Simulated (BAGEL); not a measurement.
# doublet C2H5BO+: levels of theory compared

Aim: a comparison of 4 runs (UHF/3-21G, ROHF/6-31G*, UHF/6-31G*, ROHF/def2-SVP) of doublet C2H5BO+. 

The calculation is run with BAGEL 1.2.2.

### 1 The system as given

C2H5BO+ has 9 atoms, charge +1, and is taken as a doublet. SMILES of the parent species: `BOC=C`. The coordinates come from a PBE0-D4/def2-TZVP relaxation. This is one conformer, not always the lowest. That shape belongs to the parent species and isn't relaxed for this state.

Bond lengths: B1–O2 1.350 Å, O2–C3 1.366 Å, C3–C4 1.321 Å, B1–H5 1.193 Å, B1–H6 1.201 Å, C3–H7 1.087 Å, C4–H8 1.081 Å, C4–H9 1.083 Å. Angles: B1–O2–C3 122.1°, O2–C3–C4 121.5°, O2–B1–H5 116.7°, O2–B1–H6 119.8°, O2–C3–H7 114.8°, C4–C3–H7 123.7°, C3–C4–H8 119.7°, C3–C4–H9 121.3°, H5–B1–H6 123.6°, H8–C4–H9 119.0°.

### 2 A single-point energy at UHF/3-21G (density fitting with qzvpp-jkfit) (run 1)

File calc.json:

```json
{ "bagel" : [

{
  "title" : "molecule",
  "basis" : "3-21g",
  "df_basis" : "qzvpp-jkfit",
  "angstrom" : "true",
  "geometry" : [
    { "atom" : "B", "xyz" : [   -0.224500,    1.789200,   -0.267000 ] },
    { "atom" : "O", "xyz" : [    0.096200,    0.521900,   -0.603800 ] },
    { "atom" : "C", "xyz" : [    0.011700,   -0.509900,    0.286900 ] },
    { "atom" : "C", "xyz" : [    0.329600,   -1.745100,   -0.055400 ] },
    { "atom" : "H", "xyz" : [   -0.114900,    2.614700,   -1.121900 ] },
    { "atom" : "H", "xyz" : [   -0.597500,    2.033600,    0.847700 ] },
    { "atom" : "H", "xyz" : [   -0.332700,   -0.228700,    1.279200 ] },
    { "atom" : "H", "xyz" : [    0.251800,   -2.540000,    0.672900 ] },
    { "atom" : "H", "xyz" : [    0.668900,   -1.981800,   -1.055800 ] }
  ]
},
{ "title" : "uhf", "charge" : 1, "nopen" : 1 },
{ "title" : "print", "file" : "orbitals.molden", "orbitals" : "true" }

]}
```

Command:

```sh
$ BAGEL_NUM_THREADS=1 BAGEL calc.json > calc.out
```

The log of the run:

```text
* using 1 threads per process

  ===============================================================
  ===============================================================

  *** Geometry ***

  { "atom" : "B", "xyz" : [     -0.424244,      3.381098,     -0.504557 ] },
  { "atom" : "O", "xyz" : [      0.181792,      0.986248,     -1.141017 ] },
  { "atom" : "C", "xyz" : [      0.022110,     -0.963571,      0.542162 ] },
  { "atom" : "C", "xyz" : [      0.622854,     -3.297761,     -0.104691 ] },
  { "atom" : "H", "xyz" : [     -0.217130,      4.941067,     -2.120084 ] },
  { "atom" : "H", "xyz" : [     -1.129111,      3.842947,      1.601921 ] },
  { "atom" : "H", "xyz" : [     -0.628712,     -0.432180,      2.417338 ] },
  { "atom" : "H", "xyz" : [      0.475833,     -4.799904,      1.271597 ] },
  { "atom" : "H", "xyz" : [      1.264038,     -3.745059,     -1.995173 ] },

  Number of auxiliary basis functions:      392

  Since a DF basis is specified, we compute 2- and 3-index integrals:
    o Being stored without compression. Storage requirement is 0.007 GB

  Number of basis functions:       46
  Number of electrons      :       30

    * METHOD: MOLECULE                             0.11

  *** Open-shell HF ***

  === Nuclear Repulsion ===
   104.8523411663

      * DIIS with orbital gradients will be used.

  === UHF iteration (3-21g) ===
      0       -176.78923570          0.04209011           0.03
      1       -176.86587918          0.02406382           0.03
      2       -176.87774360          0.01635806           0.03
      3       -176.88612363          0.00122437           0.03
      4       -176.88632636          0.00032019           0.03
      5       -176.88635986          0.00015309           0.03
      6       -176.88637899          0.00007792           0.03
      7       -176.88638520          0.00005432           0.03
      8       -176.88638720          0.00002668           0.03
      9       -176.88638779          0.00001546           0.03
     10       -176.88638790          0.00000613           0.03
     11       -176.88638794          0.00000361           0.03
     12       -176.88638795          0.00000171           0.03
     13       -176.88638796          0.00000079           0.03
     14       -176.88638796          0.00000027           0.03
     15       -176.88638796          0.00000013           0.03
     16       -176.88638796          0.00000010           0.03
     17       -176.88638796          0.00000006           0.03
     18       -176.88638796          0.00000003           0.03
     19       -176.88638796          0.00000002           0.03
     20       -176.88638796          0.00000001           0.03
     21       -176.88638796          0.00000001           0.03
    * SCF iteration converged.

    * S^2 (UHF) is 0.7587

    * Permanent dipole moment:
           (    0.001061,     1.414253,    -0.835082) a.u.

    * METHOD: UHF                                  0.75

    * METHOD: PRINT                                0.01

  ===============================================================
```

It took 0.99 s on 1 thread of Arm Neoverse V1, shared host.

### 3 The energy at ROHF/6-31G(d) (density fitting with qzvpp-jkfit, spherical functions) (run 2)

File calc.json:

```json
{ "bagel": [

{
  "title": "molecule",
  "basis": "6-31gs.json",
  "df_basis": "qzvpp-jkfit",
  "angstrom": true,
  "geometry": [
    { "atom": "B", "xyz": [   -0.224500,    1.789200,   -0.267000 ] },
    { "atom": "O", "xyz": [    0.096200,    0.521900,   -0.603800 ] },
    { "atom": "C", "xyz": [    0.011700,   -0.509900,    0.286900 ] },
    { "atom": "C", "xyz": [    0.329600,   -1.745100,   -0.055400 ] },
    { "atom": "H", "xyz": [   -0.114900,    2.614700,   -1.121900 ] },
    { "atom": "H", "xyz": [   -0.597500,    2.033600,    0.847700 ] },
    { "atom": "H", "xyz": [   -0.332700,   -0.228700,    1.279200 ] },
    { "atom": "H", "xyz": [    0.251800,   -2.540000,    0.672900 ] },
    { "atom": "H", "xyz": [    0.668900,   -1.981800,   -1.055800 ] }
  ]
},
{
  "title": "rohf",
  "charge": 1,
  "nopen": 1
},
{
  "title": "print",
  "file": "orbitals.molden",
  "orbitals": true
}

]}
```

The basis set 6-31G* is read from a file made from the Basis Set Exchange's data (not shown).

Command:

```sh
$ BAGEL_NUM_THREADS=1 BAGEL calc.json > calc.out
```

The log of the run:

```text
* using 1 threads per process

  ===============================================================
  ===============================================================

  *** Geometry ***

  { "atom" : "B", "xyz" : [     -0.424244,      3.381098,     -0.504557 ] },
  { "atom" : "O", "xyz" : [      0.181792,      0.986248,     -1.141017 ] },
  { "atom" : "C", "xyz" : [      0.022110,     -0.963571,      0.542162 ] },
  { "atom" : "C", "xyz" : [      0.622854,     -3.297761,     -0.104691 ] },
  { "atom" : "H", "xyz" : [     -0.217130,      4.941067,     -2.120084 ] },
  { "atom" : "H", "xyz" : [     -1.129111,      3.842947,      1.601921 ] },
  { "atom" : "H", "xyz" : [     -0.628712,     -0.432180,      2.417338 ] },
  { "atom" : "H", "xyz" : [      0.475833,     -4.799904,      1.271597 ] },
  { "atom" : "H", "xyz" : [      1.264038,     -3.745059,     -1.995173 ] },

  Number of auxiliary basis functions:      392

  Since a DF basis is specified, we compute 2- and 3-index integrals:
    o Being stored without compression. Storage requirement is 0.014 GB

  Number of basis functions:       66
  Number of electrons      :       30

    * METHOD: MOLECULE                             0.14

  *** Open-shell HF ***

  === Nuclear Repulsion ===
   104.8523411663

      * DIIS with orbital gradients will be used.

  === ROHF iteration (6-31gs.json) ===
      0       -177.74361176          0.04025199           0.05
      1       -177.83609394          0.02629175           0.05
      2       -177.85921179          0.01832746           0.05
      3       -177.88129851          0.00130061           0.05
      4       -177.88151976          0.00041532           0.05
      5       -177.88157027          0.00023214           0.05
      6       -177.88158911          0.00006361           0.05
      7       -177.88159841          0.00002063           0.05
      8       -177.88160158          0.00000933           0.05
      9       -177.88160183          0.00000568           0.05
     10       -177.88160202          0.00000231           0.05
     11       -177.88160204          0.00000090           0.05
     12       -177.88160208          0.00000029           0.05
     13       -177.88160208          0.00000011           0.05
     14       -177.88160208          0.00000003           0.05
     15       -177.88160209          0.00000001           0.05
     16       -177.88160209          0.00000000           0.05
    * SCF iteration converged.

    * S^2 (ROHF) is 0.7500

    * Permanent dipole moment:
           (   -0.031256,     1.469618,    -0.758731) a.u.

    * METHOD: ROHF                                 0.90

    * METHOD: PRINT                                0.01

  ===============================================================
```

Run time: 1.2 s. Hardware: 1 thread of Arm Neoverse V1, shared host.

Run 3 isn't shown in full; the table further down has it.

### 4 A single-point energy at ROHF/def2-SVP (density fitting with qzvpp-jkfit) (run 4)

File input.json:

```json
{ "bagel": [

{
  "title": "molecule",
  "basis": "svp",
  "df_basis": "qzvpp-jkfit",
  "angstrom": true,
  "geometry": [
    { "atom": "B", "xyz": [      -0.224500,       1.789200,      -0.267000 ] },
    { "atom": "O", "xyz": [       0.096200,       0.521900,      -0.603800 ] },
    { "atom": "C", "xyz": [       0.011700,      -0.509900,       0.286900 ] },
    { "atom": "C", "xyz": [       0.329600,      -1.745100,      -0.055400 ] },
    { "atom": "H", "xyz": [      -0.114900,       2.614700,      -1.121900 ] },
    { "atom": "H", "xyz": [      -0.597500,       2.033600,       0.847700 ] },
    { "atom": "H", "xyz": [      -0.332700,      -0.228700,       1.279200 ] },
    { "atom": "H", "xyz": [       0.251800,      -2.540000,       0.672900 ] },
    { "atom": "H", "xyz": [       0.668900,      -1.981800,      -1.055800 ] }
  ]
},

{ "title": "rohf", "charge": 1, "nopen": 1 },

{ "title": "print", "file": "orbitals.molden", "orbitals": true }

]}
```

Command:

```sh
$ BAGEL_NUM_THREADS=1 BAGEL input.json > input.out
```

The log of the run:

```text
* using 1 threads per process

  ===============================================================
  ===============================================================

  *** Geometry ***

  { "atom" : "B", "xyz" : [     -0.424244,      3.381098,     -0.504557 ] },
  { "atom" : "O", "xyz" : [      0.181792,      0.986248,     -1.141017 ] },
  { "atom" : "C", "xyz" : [      0.022110,     -0.963571,      0.542162 ] },
  { "atom" : "C", "xyz" : [      0.622854,     -3.297761,     -0.104691 ] },
  { "atom" : "H", "xyz" : [     -0.217130,      4.941067,     -2.120084 ] },
  { "atom" : "H", "xyz" : [     -1.129111,      3.842947,      1.601921 ] },
  { "atom" : "H", "xyz" : [     -0.628712,     -0.432180,      2.417338 ] },
  { "atom" : "H", "xyz" : [      0.475833,     -4.799904,      1.271597 ] },
  { "atom" : "H", "xyz" : [      1.264038,     -3.745059,     -1.995173 ] },

  Number of auxiliary basis functions:      392

  Since a DF basis is specified, we compute 2- and 3-index integrals:
    o Being stored without compression. Storage requirement is 0.021 GB

  Number of basis functions:       81
  Number of electrons      :       30

    * METHOD: MOLECULE                             0.15

  *** Open-shell HF ***

  === Nuclear Repulsion ===
   104.8523411663

      * DIIS with orbital gradients will be used.

  === ROHF iteration (svp) ===
      0       -177.61868672          0.03023348           0.06
      1       -177.70807114          0.01870465           0.06
      2       -177.72668332          0.01283891           0.06
      3       -177.74359379          0.00112330           0.06
      4       -177.74383591          0.00033686           0.06
      5       -177.74388873          0.00018926           0.06
      6       -177.74390720          0.00004844           0.06
      7       -177.74391723          0.00001570           0.06
      8       -177.74392017          0.00000670           0.06
      9       -177.74392044          0.00000371           0.06
     10       -177.74392057          0.00000125           0.06
     11       -177.74392062          0.00000025           0.06
     12       -177.74392066          0.00000013           0.06
     13       -177.74392065          0.00000003           0.06
     14       -177.74392066          0.00000001           0.06
     15       -177.74392066          0.00000000           0.06
    * SCF iteration converged.

    * S^2 (ROHF) is 0.7500

    * Permanent dipole moment:
           (   -0.028131,     1.484306,    -0.777858) a.u.

    * METHOD: ROHF                                 1.12

    * METHOD: PRINT                                0.02

  ===============================================================
```

Run time: 1.4 s. Hardware: 1 thread of Arm Neoverse V1, shared host; peak memory 0.092 GiB.

### 5 All runs side by side

```tsv
run	level	energy (Eh)	⟨S²⟩	wall time
1	UHF/3-21G (density fitting with qzvpp-jkfit)	-176.886388	0.759	0.99 s
2	ROHF/6-31G* (density fitting with qzvpp-jkfit, spherical functions)	-177.881602	0.750	1.2 s
3	UHF/6-31G* (density fitting with qzvpp-jkfit, spherical functions)	-177.884403	0.757	1.3 s
4	ROHF/def2-SVP (density fitting with qzvpp-jkfit)	-177.743921	0.750	1.4 s
```

### 6 Summary of results

| quantity | value |
| --- | --- |
| run 4: total energy | -177.74392 Eh |
| run 4: ⟨S²⟩ | 0.750 |

What this shows: Over the runs the total energy spans 27.157 eV. All runs together took 4.9 s, the longest 1.4 s.
